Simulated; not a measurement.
# WC: what a guessed cell relaxes into

The task: take a trial cell of WC to zero force and stress.

Program: an electronic-structure code. Level of theory: DFT PBE, scalar-relativistic, plane waves, PAW. These are calculated values, not measurements.

**1. Starting point**

Symmetry: P4/mmm, No. 123, tetragonal system. Conventional cell: a = 2.711 Å, b = 2.711 Å, c = 4.000 Å, α = 90.00°, β = 90.00°, γ = 90.00°. Around W (site symmetry 4/mmm) lie 4 C at 1.92 Å. C (site symmetry 4/mmm) has 4 W at 1.92 Å in its first shell of neighbours.

As a file:

```cif
data_structure
_symmetry_space_group_name_H-M 'P 1'
_symmetry_Int_Tables_number 1
_cell_length_a 2.7110
_cell_length_b 2.7110
_cell_length_c 3.9999
_cell_angle_alpha 90.000
_cell_angle_beta 90.000
_cell_angle_gamma 90.000
_cell_volume 29.40
loop_
_atom_site_label
_atom_site_type_symbol
_atom_site_fract_x
_atom_site_fract_y
_atom_site_fract_z
_atom_site_occupancy
W1 W 0.00000 0.00000 0.00000 1
C1 C 0.50000 0.50000 0.00000 1
```

The cell is invented: random cell by space group and Wyckoff sites (P4/mmm, No. 123). Its size is a rough estimate.

**2. A first look at the guess**

File input.yaml:

```yaml
crystal:
  lattice:
    - [2.71102212, 0.0, 0.0]
    - [0.0, 2.71102212, 0.0]
    - [0.0, 0.0, 3.99993746]
  atoms:
    - { symbol: W, position: [0.0, 0.0, 0.0] }
    - { symbol: C, position: [0.5, 0.5, 0.0] }
basis:
  ecutwfc: 420
kpoints:
  mp_grid: { grid: [6, 6, 4] }
hamiltonian:
  xc: pbe
scf:
  occupations: { method: gaussian, width: 0.1 }
  lower_state_search: "off"
output:
  forces: true
  stress: true
  eigenvalues: true
```

On the command line:

```bash
$ dft run input.yaml --threads 1 --pin off --max-ram 2560MiB --backend cpu --events-out ev --progress --plain --runs-dir out
```

Output (excerpt; [...] marks lines left out):

```text
[...]
SCF converged after 7 iterations
Free energy (F): -10632.341697 eV
[...]
E sigma→0 (E₀):  -10632.337914 eV
Entropy (-TS):   -0.007567 eV (-3.784 meV/atom)
Fermi energy:    13.550470 eV
[...]
--- Forces (eV/Å), atoms counted from 1 ---
  atom   1  W      0.00000000     0.00000000     0.00000000
  atom   2  C      0.00000000     0.00000000     0.00000000
[...]
--- Stress (GPa, compression-positive) ---
       98.790806       0.000000       0.000000
        0.000000      98.790806       0.000000
        0.000000       0.000000     -13.856767
  P = ⅓ Tr σ = 61.2416 GPa (612.416 kbar)
--- Band table (eV; the first three rows and the last of 30) ---
  k-point 0: bands = ["-60.8097", "-25.0508", "-24.9310", "-24.9310", "-1.3115", "8.1303", "10.0596", "10.6232", "13.5832", "13.5832", "15.2916", "15.2916", "15.3698"]
[...]
```

Run time: 2.3 s. Hardware: 1 thread of AMD EPYC (Zen 3), shared host; peak memory 0.3 GiB.

From the probe: pressure 61.2 GPa, largest force 0.00 eV/Å, gap on this mesh none (metal). A guess like this is first relaxed loosely on the coarse mesh.

**3. A loose first relaxation**

input.yaml, as its differences from that of step 2:

```diff
@@ -21 +21,6 @@
   eigenvalues: true
+relax:
+  adjacent_minimum: "off"
+  f_tol: 0.04
+  max_steps: 70
+  cell: { stress_tol: 0.4 }
```

On the command line:

```bash
$ dft run input.yaml --threads 1 --pin off --max-ram 2560MiB --backend cpu --events-out ev --progress --plain --runs-dir out
```

Output:

```text
Warning: RAYON_NUM_THREADS=1 ignored (pool sized by the plan → 1); use --threads N
Engine: dft, x86_64-unknown-linux-gnu
Pseudopotentials: kind: paw
Pseudopotential: W, paw, valence charge 14, recommended cutoff 420 eV (normal), W.paw
Pseudopotential: C, paw, valence charge 4, recommended cutoff 420 eV (normal), C.paw
Functional definition: PBE
  parameter kappa = 0.804
  parameter beta = 0.06672455060314922
  exchange = pbe_x(kappa = kappa, mu = beta*pi^2/3)
  correlation = pbe_c(beta = beta)
Crystal: 2 atoms, lattice volume = 29.398 Å³
Basis set: ecut = 420 eV, 593 PW (Γ), exchange–correlation on 40×40×54 points (8 copies of the dense FFT grid, shifted against one another)
Bands: 13, of which v1, the nominal top of the filled ones, is band 9 counted from 1 (8 counted from 0)
Symmetry: 16 space group operations
Space group: P4/mmm (ITA 123), of the structure as read, at distance tolerance 3.1e-5 Å
k-points: 30 of 144
Non-local potential: W, projectors of the file, l = 0: 3, l = 1: 2, l = 2: 2, l = 3: 1
Non-local potential: C, projectors of the file, l = 0: 2, l = 1: 2, l = 2: 1
PAW form: soft (Blöchl's): semilocal exchange-correlation on the pseudo side does not see the compensation charge
PAW one-centre angular grid: W, 590 points (default); XC on 64 Gauss nodes
PAW one-centre angular grid: C, 110 points (default); XC on 64 Gauss nodes
Initial density: superposition of atomic densities (neutral atoms: chi_scale 0, normalization atom), corrected by the library's trained network
Initial wavefunctions: pseudopotential atomic-orbital guess
Functional: x = pbe(κ = 0.804, μ = 0.2195149727645171), c = pbe(β = 0.06672455060314922)
SCF iter   1: F=—  HF=-10632.398524 eV  |F-HF|=—  |Δ(HF+E_count)|=         —  Δρ=1.69e-2  dr2=1.98e-1  ethr=1.77e-3  ⟨swp⟩=5.6  Hψ=2298  notcnv=0
preconditioner: auto → LDOS  [metal: Δε(μ)=0.071 eV  Ē_g=9.573 eV  σ=0.100 eV  W_gap=0.38  n_scr=6 (ndim 8)  ℏωp=21.7 eV  f_vac=0.019  D(μ)=0.96/eV (n_scr^D=6)  β→1.0]
SCF iter   2: F=—  HF=-10632.354618 eV  |F-HF|=—  |Δ(HF+E_count)|=   4.39e-2  Δρ=1.47e-2  dr2=7.47e-2  ethr=1.10e-3  ⟨swp⟩=3.0  Hψ=936  notcnv=0  defer=2
preconditioner: auto → none  [metal: Δε(μ)=0.015 eV  Ē_g=9.670 eV  σ=0.100 eV  W_gap=0.08  n_scr=6 (ndim 8)  ℏωp=21.7 eV  f_vac=0.007  D(μ)=2.20/eV (n_scr^D=28)  β→0.5]
SCF iter   3: F=—  HF=-10632.343803 eV  |F-HF|=—  |Δ(HF+E_count)|=   1.08e-2  Δρ=6.34e-3  dr2=1.49e-2  ethr=4.15e-4  ⟨swp⟩=2.2  Hψ=625  notcnv=0  defer=2
SCF iter   4: F=—  HF=-10632.341533 eV  |F-HF|=—  |Δ(HF+E_count)|=   2.27e-3  Δρ=2.02e-3  dr2=1.12e-3  ethr=8.28e-5  ⟨swp⟩=1.5  Hψ=536  notcnv=0  defer=2
SCF iter   5: F=—  HF=-10632.341686 eV  |F-HF|=—  |Δ(HF+E_count)|=   1.53e-4  Δρ=2.56e-4  dr2=1.54e-5  ethr=6.20e-6  ⟨swp⟩=2.5  Hψ=551  notcnv=0  defer=2
SCF iter   6: F=—  HF=-10632.341697 eV  |F-HF|=—  |Δ(HF+E_count)|=   1.17e-5  Δρ=2.83e-5  dr2=1.22e-7  ethr=8.56e-8  ⟨swp⟩=2.3  Hψ=606  notcnv=0  defer=2
SCF iter   7: F=-10632.341697 eV  HF=-10632.341697 eV  |F-HF|=6.29e-10  |Δ(HF+E_count)|=   5.19e-8  Δρ=3.03e-6  dr2=1.60e-9  ethr=5.56e-10  ⟨swp⟩=6.6  Hψ=1822  notcnv=0
SCF 1 converged in 7 iterations: F = -10632.341697 eV  dr2 = 1.60e-9
relax step   1: F+E_penalty+E_count = -10632.34169741 eV  Δ(F+E_penalty+E_count) = +0.000e0 eV  max|allowed force component| = 1.538e-29 eV/Å  Δτ_max = 0.0000 Å  P = +61.242 GPa  Ω = 29.398 Å³  (7 SCF iters, dr2 threshold 1.00e-7 eV, accepted)
Crystal: 2 atoms, lattice volume = 31.776 Å³
Basis set: ecut = 420 eV, 625 PW (Γ), exchange–correlation on 40×40×54 points (8 copies of the dense FFT grid, shifted against one another)
Initial density: handed on by an earlier stage of this run
Initial wavefunctions: those handed on with the density
iter 1 solved again at ethr=2.54e-3 eV; its pass at ethr=3.10e-3 eV (dr2=4.57e-1 eV) is discarded
SCF iter   1: F=—  HF=-10633.614807 eV  |F-HF|=—  |Δ(HF+E_count)|=         —  Δρ=3.17e-2  dr2=4.59e-1  ethr=2.54e-3  ⟨swp⟩=1.0  Hψ=3042  notcnv=0
preconditioner: auto → none  [metal: Δε(μ)=0.014 eV  Ē_g=8.621 eV  σ=0.100 eV  W_gap=0.08  n_scr=6 (ndim 8)  ℏωp=20.8 eV  f_vac=0.007  D(μ)=1.27/eV (n_scr^D=6)]
SCF iter   2: F=—  HF=-10633.507571 eV  |F-HF|=—  |Δ(HF+E_count)|=   1.07e-1  Δρ=5.24e-3  dr2=7.07e-3  ethr=2.54e-3  ⟨swp⟩=2.0  Hψ=657  notcnv=0
SCF iter   3: F=—  HF=-10633.506603 eV  |F-HF|=—  |Δ(HF+E_count)|=   9.68e-4  Δρ=2.65e-3  dr2=1.77e-3  ethr=3.93e-5  ⟨swp⟩=1.2  Hψ=606  notcnv=0
SCF iter   4: F=—  HF=-10633.506619 eV  |F-HF|=—  |Δ(HF+E_count)|=   1.64e-5  Δρ=3.91e-4  dr2=2.80e-5  ethr=9.84e-6  ⟨swp⟩=2.1  Hψ=500  notcnv=0
SCF iter   5: F=—  HF=-10633.506613 eV  |F-HF|=—  |Δ(HF+E_count)|=   5.90e-6  Δρ=1.92e-4  dr2=1.12e-5  ethr=1.56e-7  ⟨swp⟩=2.0  Hψ=546  notcnv=0
SCF iter   6: F=—  HF=-10633.506612 eV  |F-HF|=—  |Δ(HF+E_count)|=   1.78e-6  Δρ=9.34e-5  dr2=2.48e-6  ethr=6.21e-8  ⟨swp⟩=1.2  Hψ=397  notcnv=0
SCF iter   7: F=-10633.506611 eV  HF=-10633.506611 eV  |F-HF|=6.85e-8  |Δ(HF+E_count)|=   5.31e-7  Δρ=1.92e-5  dr2=1.02e-7  ethr=1.11e-9  ⟨swp⟩=4.2  Hψ=1680  notcnv=0
SCF 2 converged in 7 iterations: F = -10633.506611 eV  dr2 = 1.02e-7
relax step   2: F+E_penalty+E_count = -10633.50661110 eV  Δ(F+E_penalty+E_count) = -1.165e0 eV  max|allowed force component| = 7.889e-31 eV/Å  Δτ_max = 0.0000 Å  P = +15.383 GPa  Ω = 31.776 Å³  energy of the carried Pulay correction = -3.016e-3 eV  (7 SCF iters, dr2 threshold 2.00e-7 eV, accepted)
Crystal: 2 atoms, lattice volume = 31.306 Å³
Basis set: ecut = 420 eV, 609 PW (Γ), exchange–correlation on 40×40×54 points (8 copies of the dense FFT grid, shifted against one another)
iter 1 solved again at ethr=2.19e-4 eV; its pass at ethr=3.10e-3 eV (dr2=3.94e-2 eV) is discarded
SCF iter   1: F=—  HF=-10633.799441 eV  |F-HF|=—  |Δ(HF+E_count)|=         —  Δρ=9.97e-3  dr2=3.99e-2  ethr=2.19e-4  ⟨swp⟩=1.0  Hψ=2933  notcnv=0
preconditioner: auto → none  [metal: Δε(μ)=0.012 eV  Ē_g=8.472 eV  σ=0.100 eV  W_gap=0.07  n_scr=6 (ndim 8)  ℏωp=21.0 eV  f_vac=0.000  D(μ)=2.09/eV (n_scr^D=20)]
SCF iter   2: F=—  HF=-10633.793623 eV  |F-HF|=—  |Δ(HF+E_count)|=   5.82e-3  Δρ=3.14e-3  dr2=3.14e-3  ethr=2.19e-4  ⟨swp⟩=1.9  Hψ=469  notcnv=0
SCF iter   3: F=—  HF=-10633.793360 eV  |F-HF|=—  |Δ(HF+E_count)|=   2.63e-4  Δρ=1.30e-3  dr2=5.25e-4  ethr=1.75e-5  ⟨swp⟩=1.5  Hψ=442  notcnv=0
SCF iter   4: F=—  HF=-10633.793355 eV  |F-HF|=—  |Δ(HF+E_count)|=   5.38e-6  Δρ=1.54e-4  dr2=2.75e-6  ethr=2.92e-6  ⟨swp⟩=2.2  Hψ=502  notcnv=0
SCF iter   5: F=—  HF=-10633.793339 eV  |F-HF|=—  |Δ(HF+E_count)|=   1.56e-5  Δρ=4.46e-5  dr2=4.30e-7  ethr=1.53e-8  ⟨swp⟩=2.2  Hψ=591  notcnv=0
SCF iter   6: F=-10633.793339 eV  HF=-10633.793339 eV  |F-HF|=1.96e-8  |Δ(HF+E_count)|=   9.91e-8  Δρ=1.24e-5  dr2=3.46e-8  ethr=1.11e-9  ⟨swp⟩=5.6  Hψ=1695  notcnv=0
SCF 3 converged in 6 iterations: F = -10633.793339 eV  dr2 = 3.46e-8
relax step   3: F+E_penalty+E_count = -10633.79333936 eV  Δ(F+E_penalty+E_count) = -2.867e-1 eV  max|allowed force component| = 7.889e-31 eV/Å  Δτ_max = 0.0000 Å  P = +2.647 GPa  Ω = 31.306 Å³  energy of the carried Pulay correction = -2.390e-3 eV  (6 SCF iters, dr2 threshold 2.00e-7 eV, accepted)
[... from here on, the SCF cycles and remarks between the steps are left out ...]
relax step   4: F+E_penalty+E_count = -10633.95882215 eV  Δ(F+E_penalty+E_count) = -1.655e-1 eV  max|allowed force component| = 3.944e-31 eV/Å  Δτ_max = 0.0000 Å  P = -2.687 GPa  Ω = 30.227 Å³  energy of the carried Pulay correction = -9.783e-4 eV  (6 SCF iters, dr2 threshold 2.00e-7 eV, accepted)
relax step   5: F+E_penalty+E_count = -10634.10442687 eV  Δ(F+E_penalty+E_count) = -1.456e-1 eV  max|allowed force component| = 1.578e-30 eV/Å  Δτ_max = 0.0000 Å  P = -3.565 GPa  Ω = 28.757 Å³  energy of the carried Pulay correction = +1.011e-3 eV  (6 SCF iters, dr2 threshold 2.00e-7 eV, accepted)
relax step   6: F+E_penalty+E_count = -10634.21633761 eV  Δ(F+E_penalty+E_count) = -1.119e-1 eV  max|allowed force component| = 7.396e-31 eV/Å  Δτ_max = 0.0000 Å  P = -2.438 GPa  Ω = 27.227 Å³  energy of the carried Pulay correction = +3.185e-3 eV  (6 SCF iters, dr2 threshold 2.00e-7 eV, accepted)
relax step   7: F+E_penalty+E_count = -10634.19417561 eV  Δ(F+E_penalty+E_count) = +2.216e-2 eV  max|allowed force component| = 8.875e-31 eV/Å  Δτ_max = 0.0000 Å  P = +12.087 GPa  Ω = 25.250 Å³  energy of the carried Pulay correction = +6.151e-3 eV  (6 SCF iters, dr2 threshold 2.00e-7 eV, rejected (line search))
relax step   8: F+E_penalty+E_count = -10634.23147377 eV  Δ(F+E_penalty+E_count) = -1.514e-2 eV  max|allowed force component| = 1.578e-30 eV/Å  Δτ_max = 0.0000 Å  P = -0.533 GPa  Ω = 26.587 Å³  energy of the carried Pulay correction = +4.129e-3 eV  (7 SCF iters, accepted)
relax step   9: F+E_penalty+E_count = -10634.23211803 eV  Δ(F+E_penalty+E_count) = -6.443e-4 eV  max|allowed force component| = 3.944e-31 eV/Å  Δτ_max = 0.0000 Å  P = +0.003 GPa  Ω = 26.455 Å³  energy of the carried Pulay correction = +4.326e-3 eV  (6 SCF iters, dr2 threshold 2.00e-7 eV, accepted)
relax step  10: F+E_penalty+E_count = -10634.23872365 eV  Δ(F+E_penalty+E_count) = -6.606e-3 eV  max|allowed force component| = 2.958e-31 eV/Å  Δτ_max = 0.0000 Å  P = +0.253 GPa  Ω = 26.455 Å³  stress off target by 4.44e-1 GPa  SCF on the basis re-selected at this cell (its energy is not comparable with the rows above)  (6 SCF iters)
relax step  11: F+E_penalty+E_count = -10634.23873991 eV  Δ(F+E_penalty+E_count) = -1.626e-5 eV  max|allowed force component| = 3.944e-31 eV/Å  Δτ_max = 0.0000 Å  P = -0.037 GPa  Ω = 26.464 Å³  energy of the carried Pulay correction = -1.841e-5 eV  (6 SCF iters, dr2 threshold 2.00e-7 eV, accepted)
iter 1 solved again at ethr=3.85e-8 eV; its pass at ethr=3.10e-3 eV (dr2=6.93e-6 eV) is discarded
SCF iter   1: F=—  HF=-10634.238752 eV  |F-HF|=—  |Δ(HF+E_count)|=         —  Δρ=4.40e-6  dr2=9.71e-10  ethr=3.85e-8  ⟨swp⟩=3.2  Hψ=3134  notcnv=0
preconditioner: auto → none  [metal: Δε(μ)=0.043 eV  Ē_g=8.685 eV  σ=0.100 eV  W_gap=0.23  n_scr=6 (ndim 8)  ℏωp=22.8 eV  f_vac=0.000  D(μ)=1.56/eV (n_scr^D=18)]
SCF iter   2: F=—  HF=-10634.238735 eV  |F-HF|=—  |Δ(HF+E_count)|=   1.70e-5  Δρ=2.11e-6  dr2=2.40e-10  ethr=5.39e-12  ⟨swp⟩=3.1  Hψ=793  notcnv=0
iter 3 did not close the SCF: its close was put off for the readings that it lacked (scf_convergence_deferred on its scf_iter line)
SCF iter   3: F=-10634.238735 eV  HF=-10634.238735 eV  |F-HF|=1.64e-10  |Δ(HF+E_count)|=  6.42e-10  Δρ=9.59e-7  dr2=3.20e-11  ethr=1.33e-12  ⟨swp⟩=2.3  Hψ=543  notcnv=0
iter 4 did not close the SCF: its close was put off for the readings that it lacked (scf_convergence_deferred on its scf_iter line)
SCF iter   4: F=-10634.238735 eV  HF=-10634.238735 eV  |F-HF|=1.82e-12  |Δ(HF+E_count)|=  1.67e-10  Δρ=1.07e-7  dr2=7.55e-13  ethr=1.00e-12  ⟨swp⟩=1.8  Hψ=460  notcnv=0
iter 5 did not close the SCF: its close was put off for the readings that it lacked (scf_convergence_deferred on its scf_iter line)
SCF iter   5: F=-10634.238735 eV  HF=-10634.238735 eV  |F-HF|=3.64e-12  |Δ(HF+E_count)|=  7.28e-12  Δρ=2.21e-8  dr2=1.01e-13  ethr=1.00e-12  ⟨swp⟩=1.0  Hψ=390  notcnv=0
iter 6 did not close the SCF: its close was put off for the readings that it lacked (scf_convergence_deferred on its scf_iter line)
SCF iter   6: F=-10634.238735 eV  HF=-10634.238735 eV  |F-HF|=1.82e-12  |Δ(HF+E_count)|=  5.46e-12  Δρ=1.89e-9  dr2=8.04e-16  ethr=1.00e-12  ⟨swp⟩=1.0  Hψ=390  notcnv=0
SCF iter   7: F=-10634.238735 eV  HF=-10634.238735 eV  |F-HF|=1.82e-12  |Δ(HF+E_count)|=  3.64e-12  Δρ=1.07e-9  dr2=3.94e-16  ethr=1.00e-12  ⟨swp⟩=1.0  Hψ=900  notcnv=0
SCF 12 converged in 7 iterations: F = -10634.238735 eV  dr2 = 3.94e-16
relax step  12: F+E_penalty+E_count = -10634.23873527 eV  Δ(F+E_penalty+E_count) = +4.638e-6 eV  max|allowed force component| = 9.861e-32 eV/Å  Δτ_max = 0.0000 Å  P = -0.037 GPa  Ω = 26.464 Å³  stress off target by 7.09e-2 GPa  SCF on the basis re-selected at this cell (its energy is not comparable with the rows above)  (7 SCF iters)
basis re-selected at this cell: Δ(F+E_penalty+E_count) = +4.638e-6 eV, ΔP = +0.000 GPa vs the last step (what re-selecting the basis moved, of the pressure what is left beyond the Pulay correction that the steps carried, after the strain that the cell walked since its last selection, with what the two solves' SCF thresholds leave and, on support functions, any second-order correction that the steps lacked; it is no measure of the basis error at this ecutwfc). This SCF's stress stands 7.09e-2 GPa from its target on what of the cell is left free (relax.cell.stress_tol is 4.00e-1 GPa) and its largest allowed force component is 9.86e-32 eV/Å (relax.f_tol is 4.00e-2 eV/Å): within both
SCF converged after 7 iterations
Free energy (F): -10634.238735 eV
Harris-Foulkes:  -10634.238735 eV  (|F-HF|=1.82e-12)
Internal energy: -10634.230937 eV  (E = F + TS)
E sigma→0 (E₀):  -10634.234836 eV
Entropy (-TS):   -0.007799 eV (-3.899 meV/atom)
Fermi energy:    15.459620 eV
--- Per-component energies (eV) ---
  E_band       = -151.625600
  E_kinetic    = 535.697124
  E_local      = -959.270978  (includes V_loc(G=0)·N_el)
  E_nonlocal   = 27.156140
  E_hartree    = 335.999830
  E_xc         = -313.664999
  E_vxc        = -296.515347  (∫ρ·V_xc dr)
  E_paw        = -8660.946613  (= ΣΔE_a)
  E_vpaw       = -130.692154  (= ΣTr[D̂ρ^β])
  E_aug_tail   = -0.000046  (compensation charges beyond the density's cutoff)
  E_ewald      = -1599.201395
  E_smearing   = -0.007799  (= −TS)
  E_closure    = -0.000000  (closes the sum)
  Σ components = -10634.238735   (vs F -10634.238735, Δ=0.00e0)
--- Forces (eV/Å), atoms counted from 1 ---
  atom   1  W      0.00000000     0.00000000     0.00000000
  atom   2  C      0.00000000     0.00000000     0.00000000
  max |Σ_I F_I| component: 1.97e-31 eV/Å
--- Stress (GPa, compression-positive) ---
       -0.070921       0.000000       0.000000
        0.000000      -0.070921       0.000000
        0.000000       0.000000       0.031458
  P = ⅓ Tr σ = -0.0368 GPa (-0.368 kbar)
--- Band table (eV; the first three rows and the last of 30) ---
  k-point 0: bands = ["-58.8254", "-22.9750", "-22.9750", "-22.7665", "1.8698", "11.5041", "11.7206", "15.3281", "15.3281", "15.5587", "16.8572", "17.7823", "17.7823"]
  k-point 1: bands = ["-58.8189", "-22.9635", "-22.9635", "-22.9138", "2.3053", "11.6223", "11.7191", "15.4506", "15.4506", "16.2248", "16.8792", "16.8792", "16.9340"]
  k-point 2: bands = ["-58.8124", "-23.0578", "-22.9519", "-22.9519", "2.8016", "10.8161", "11.9501", "15.7136", "15.7136", "15.9864", "15.9864", "17.0123", "19.6262"]
  k-point 29: bands = ["-58.7605", "-23.3964", "-23.3964", "-22.9501", "3.9168", "12.7024", "12.7024", "13.5371", "13.5371", "13.7663", "19.2753", "19.8256", "22.9930"]
--- Relaxed structure (10 steps of the walk, 9 accepted, 2 SCFs on fresh bases) ---
  F+E_penalty+E_count = -10634.23873527 eV   max|allowed force component| = 9.861e-32 eV/Å   (the final SCF, on the basis selected at the relaxed cell)
  cell:  # Å, volume = 26.4637 Å³
    - [2.939146441803126, 4.520119418446645e-34, 0.0]
    - [6.211860019502699e-34, 2.939146441803126, 0.0]
    - [0.0, 0.0, 3.063428943331794]
  atoms:
    - { symbol: W, position: [-3.101100300863619e-35, 4.440045716934329e-36, 0.0] }
    - { symbol: C, position: [0.5, 0.5, 0.0] }
```

It took 25 s on 1 thread of AMD EPYC (Zen 3), shared host; peak memory 0.32 GiB.

Relaxation path:

| step | energy from step 1 (eV/cell) | largest force component (eV/Å) | pressure (GPa) | volume (Å³) |
| --- | --- | --- | --- | --- |
| 1 | 0.0000 | 0.0000 | 61.24 | 29.40 |
| 2 | -1.1649 | 0.0000 | 15.38 | 31.78 |
| 3 | -1.4516 | 0.0000 | 2.65 | 31.31 |
| 4 | -1.6171 | 0.0000 | -2.69 | 30.23 |
| 5 | -1.7627 | 0.0000 | -3.57 | 28.76 |
| 6 | -1.8746 | 0.0000 | -2.44 | 27.23 |
| 7 | -1.8525 | 0.0000 | 12.09 | 25.25 |
| 8 | -1.8898 | 0.0000 | -0.53 | 26.59 |
| 9 | -1.8904 | 0.0000 | 0.00 | 26.45 |
| 10 | -1.8970 | 0.0000 | 0.25 | 26.45 |
| 11 | -1.8970 | 0.0000 | -0.04 | 26.46 |
| 12 | -1.8970 | 0.0000 | -0.04 | 26.46 |

Step 1 is the start. Steps 10, 12 each repeat the geometry before them on a plane-wave basis chosen anew, so the energy can jump there without any move. Step 7 was tried and not accepted.

|  | before | after | change |
| --- | --- | --- | --- |
| a (Å) | 2.711 | 2.939 | +8.4 % |
| b (Å) | 2.711 | 2.939 | +8.4 % |
| c (Å) | 4.000 | 3.063 | -23.4 % |
| volume (Å³/atom) | 14.70 | 13.23 | -10.0 % |
| shortest distance (Å) | 1.917 | 2.078 | +8.4 % |
| space group (0.01 Å) | P4/mmm | P4/mmm | same |

The run keeps the 16 symmetry operations of the start, so it could not have lowered the symmetry.

**4. Another rough relaxation**

The end of the coarse run is made exact in the group found at a tolerance of 0.06 Å and reduced to its primitive cell.

input.yaml, as its differences from that of step 3:

```diff
@@ -2,5 +2,5 @@
   lattice:
-    - [2.71102212, 0.0, 0.0]
-    - [0.0, 2.71102212, 0.0]
-    - [0.0, 0.0, 3.99993746]
+    - [2.9391464418, 0.0, 0.0]
+    - [0.0, 2.9391464418, 0.0]
+    - [0.0, 0.0, 3.0634289433]
   atoms:
@@ -11,3 +11,3 @@
 kpoints:
-  mp_grid: { grid: [6, 6, 4] }
+  mp_grid: { grid: [6, 6, 6] }
 hamiltonian:
```

On the command line:

```bash
$ dft run input.yaml --threads 1 --pin off --max-ram 2560MiB --backend cpu --events-out ev --progress --plain --runs-dir out
```

Output (excerpt; [...] marks lines left out):

```text
[...]
relax step   5: F+E_penalty+E_count = -10634.30540785 eV  Δ(F+E_penalty+E_count) = +4.414e-4 eV  max|allowed force component| = 1.479e-30 eV/Å  Δτ_max = 0.0000 Å  P = -0.005 GPa  Ω = 26.099 Å³  stress off target by 2.80e-2 GPa  SCF on the basis re-selected at this cell (its energy is not [...]
SCF converged after 6 iterations
Free energy (F): -10634.305408 eV
[...]
E sigma→0 (E₀):  -10634.301446 eV
Entropy (-TS):   -0.007925 eV (-3.962 meV/atom)
Fermi energy:    15.889139 eV
[...]
--- Forces (eV/Å), atoms counted from 1 ---
  atom   1  W     -0.00000000    -0.00000000     0.00000000
  atom   2  C      0.00000000     0.00000000     0.00000000
[...]
--- Stress (GPa, compression-positive) ---
       -0.021664       0.000000       0.000000
        0.000000      -0.021664       0.000000
        0.000000       0.000000       0.028022
  P = ⅓ Tr σ = -0.0051 GPa (-0.051 kbar)
--- Band table (eV; the first three rows and the last of 40) ---
  k-point 0: bands = ["-58.4619", "-22.5854", "-22.5854", "-22.4580", "2.2021", "11.8209", "11.8803", "15.6862", "15.6862", "16.0765", "17.2327", "18.1711", "18.1711"]
[...]
--- Relaxed structure (4 steps of the walk, 3 accepted, 1 SCFs on fresh bases) ---
  F+E_penalty+E_count = -10634.30540785 eV   max|allowed force component| = 1.479e-30 eV/Å   (the final SCF, on the basis selected at the relaxed cell)
  cell:  # Å, volume = 26.0986 Å³
    - [2.942704476868862, 4.748811878662888e-35, 0.0]
    - [4.748811878662888e-35, 2.942704476868862, 0.0]
    - [0.0, 0.0, 3.0138681256571935]
  atoms:
    - { symbol: W, position: [0.0, 5.81995299768532e-50, 0.0] }
    - { symbol: C, position: [0.5, 0.5, 0.0] }
```

Wall time 11 s (1 thread of AMD EPYC (Zen 3), shared host); peak memory 0.32 GiB.

[end of part 1 of 2]
